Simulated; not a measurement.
## C2H5AlO, SMILES O=C[CH2][AlH2]: a rigid scan of one bond length, step by step

Computed with the DFT code, driven from Python.

Interactive session:
```pycon
>>> from dataclasses import dataclass
>>> import dft
>>> import numpy as np
>>> @dataclass(frozen=True)
... class Options:
...     basis: str = "def2-SVP"
...     functional: str = "pbe0"
...
>>> cfg = Options()
>>> GEOMETRY = """
... O    -1.94790   -0.63210    0.52720
... C    -1.04240    0.01230    0.97340
... C    -0.10350    0.70660    0.05270
... Al    1.09700   -0.61420   -0.95170
... H    -0.89540    0.05010    2.03170
... H    -0.61830    1.37710   -0.64350
... H     0.64890    1.33030    0.67390
... H     0.80500   -2.17090   -0.75170
... H     2.14500   -0.10560   -1.92910
... """
>>> mol = dft.Crystal.molecule()
>>> for line in GEOMETRY.strip().splitlines():
...     symbol, *xyz = line.split()
...     mol = mol.atom(symbol, [float(v) for v in xyz])
...
>>> symbols = [site.symbol for site in mol.cartesian_sites]
>>> start = np.array([site.position_ang for site in mol.cartesian_sites])
>>> axis = (start[7] - start[3]) / np.linalg.norm(start[7] - start[3])
>>> moving = [7]
>>> lengths, energies = [1.405, 1.469, 1.533, 1.596, 1.66, 1.724, 1.788, 1.884], []
>>> for length in lengths:
...     xyz = start.copy()
...     xyz[moving] += (length - np.linalg.norm(start[7] - start[3])) * axis
...     point = dft.Crystal.molecule()
...     for symbol, place in zip(symbols, xyz):
...         point = point.atom(symbol, place.tolist())
...     calc = point.calculation()
...     calc = calc.basis(gaussian=cfg.basis).functional(cfg.functional)
...     r = calc.run(threads=1).report
...     energies.append(r["free_energy_ev"])
...     print(f"r = {length:6.3f} A  E = {energies[-1]:.5f} eV  <S^2> = {abs(r['mean_field']['state']['spin_squared']):.3f}")
...
r =  1.405 A  E = -10784.93308 eV  <S^2> = 0.000
r =  1.469 A  E = -10785.11039 eV  <S^2> = 0.000
r =  1.533 A  E = -10785.19969 eV  <S^2> = 0.000
r =  1.596 A  E = -10785.22000 eV  <S^2> = 0.000
r =  1.660 A  E = -10785.18700 eV  <S^2> = 0.000
r =  1.724 A  E = -10785.11217 eV  <S^2> = 0.000
r =  1.788 A  E = -10785.00532 eV  <S^2> = 0.000
r =  1.884 A  E = -10784.80167 eV  <S^2> = 0.000
>>> # quartic fit about the minimum
>>> fit = np.polynomial.Polynomial.fit(lengths, np.array(energies) - min(energies), 4).convert()
>>> roots = [r.real for r in fit.deriv().roots() if abs(r.imag) < 1e-9 and fit.deriv(2)(r.real) > 0]
>>> r_e = min(roots, key=lambda r: abs(r - lengths[int(np.argmin(energies))]))
>>> print(f"minimum of the fit at {r_e:.4f} A, force constant {fit.deriv(2)(r_e):.2f} eV/A^2")
minimum of the fit at 1.5863 A, force constant 13.74 eV/A^2
```

Notes:
- Total energies depend on the basis set; only differences at equal settings carry meaning.
- The rest of the molecule is held rigid at a force-field or estimated start geometry, and the basis set is modest; single-reference methods fail as a bond breaks.
- The orbitals are restricted, so S² is zero by construction.
- Finished in 14 s on 1 thread of Arm Neoverse V2 (shared host), peak memory 0.23 GiB.
